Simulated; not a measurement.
# Ga4As4H: the cost of one run

Computed with an electronic-structure code (DFT PBE, scalar-relativistic, plane waves, PAW, unless a step's input says otherwise).

8 further runs of the same task are left out: 8 set aside as unsound or not needed. Runs told in other sessions of the task aren't counted.

**1. The starting structure**

It takes space group P1 (No. 1, triclinic). The conventional cell has a = 4.050 Å, b = 4.050 Å, c = 26.377 Å, α = 90.00°, β = 90.00°, γ = 120.00°. As (site symmetry 1) is surrounded by 3 Ga at 2.48 Å. Ga (site symmetry 1) is surrounded by 4 As at 2.48 to 2.50 Å. As (site symmetry 1) has 4 Ga at 2.48 to 2.50 Å in its first shell of neighbours. Ga (site symmetry 1) is surrounded by 4 As at 2.48 to 2.54 Å. As (site symmetry 1) is surrounded by 4 Ga at 2.47 to 2.54 Å. Ga (site symmetry 1) is surrounded by 4 As at 2.47 to 2.61 Å. Around As (site symmetry 1) lie 4 Ga at 2.46 to 2.61 Å. Ga (site symmetry 1) has 1 H at 1.56 Å and 3 As at 2.46 Å in its first shell of neighbours. Only part of the 9 independent sites is listed.

Coordinates:

```
CELL_PARAMETERS angstrom
4.04953 0.00000 0.00000
-2.02477 3.50700 0.00000
0.00000 0.00000 26.37695
ATOMIC_POSITIONS crystal
As 0.33333 0.66667 0.15165
Ga 0.66667 0.33333 0.18348
As 0.66667 0.33333 0.27815
Ga 0.33333 0.66667 0.30998
As 0.33333 0.66667 0.40641
Ga 0.66667 0.33333 0.43671
As 0.66667 0.33333 0.53559
Ga 0.33333 0.66667 0.56401
H 0.33333 0.88889 0.61220
```

This is the geometry of the first run shown, built on a cell relaxed beforehand with the same method.

**2. Plan of the line**

Atoms count from 1 in the order of the input.

H is moved over the surface cell; relaxed at each place: the height of the adsorbate's atoms; substrate rigid; the origin of the map has the adsorbate above Ga8.

First coordinate, position of H9 along the first surface vector, from above Ga8: 9 values from 0.000 to 0.889, periodic. Second coordinate, position of H9 along the second surface vector, from above Ga8: 9 values from 0.000 to 0.889, periodic.

Relaxed at each point: the height of the adsorbate's atoms; substrate rigid. Points are written as (first, second).

The two vectors of the plane (Å): (4.050, 0.000, 0.000); (-2.025, 3.507, 0.000).

**3. Grid point (0/9, 2/9) of the map's two axes**

Input file input.yaml:

```yaml
crystal:
  lattice:
    - [4.0495347753, 0.0, 0.0]
    - [-2.0247673877, 3.506999989, 0.0]
    - [0.0, 0.0, 26.3769492132]
  atoms:
    - { symbol: As, position: [0.3333333333, 0.6666666667, 0.1516475604] }
    - { symbol: Ga, position: [0.6666666667, 0.3333333333, 0.1834795376] }
    - { symbol: As, position: [0.6666666667, 0.3333333333, 0.2781491161] }
    - { symbol: Ga, position: [0.3333333333, 0.6666666667, 0.3099810932] }
    - { symbol: As, position: [0.3333333333, 0.6666666667, 0.4064123608] }
    - { symbol: Ga, position: [0.6666666667, 0.3333333333, 0.4367072899] }
    - { symbol: As, position: [0.6666666667, 0.3333333333, 0.5355940964] }
    - { symbol: Ga, position: [0.3333333333, 0.6666666667, 0.5640132637] }
    - { symbol: H, position: [0.3333333333, 0.8888888889, 0.6122018159], spin: 1.0 }
basis:
  ecutwfc: 420
kpoints:
  mp_grid: { grid: [9, 9, 1] }
hamiltonian:
  xc: pbe
  pseudopotentials: { kind: paw, paw: { folder: soft_1 } }
scf:
  occupations: { method: gaussian, width: 0.05 }
output:
  forces: true
  eigenvalues: true
  populations: true
magnetization:
  spin_polarized: true
relax:
  adjacent_minimum: "off"
  f_tol: 0.025
  max_steps: 16
  constraints: [{ sites: [0, 1, 2, 3, 4, 5, 6, 7] }, { sites: [8], fix: xy }]
efield:
  axis: 3
  dipole_correction: true
  ramp_width: 0.04
```

On the command line:

```console
> dft run input.yaml --threads 4 --pin off --max-ram 12288MiB --backend cpu --events-out ev --progress --plain --runs-dir out
```

Q: Estimate wall time and peak memory on 4 threads of AMD EPYC 9R45 (Zen 5), shared host.

About 90 s, with a peak of 1.9 GiB.
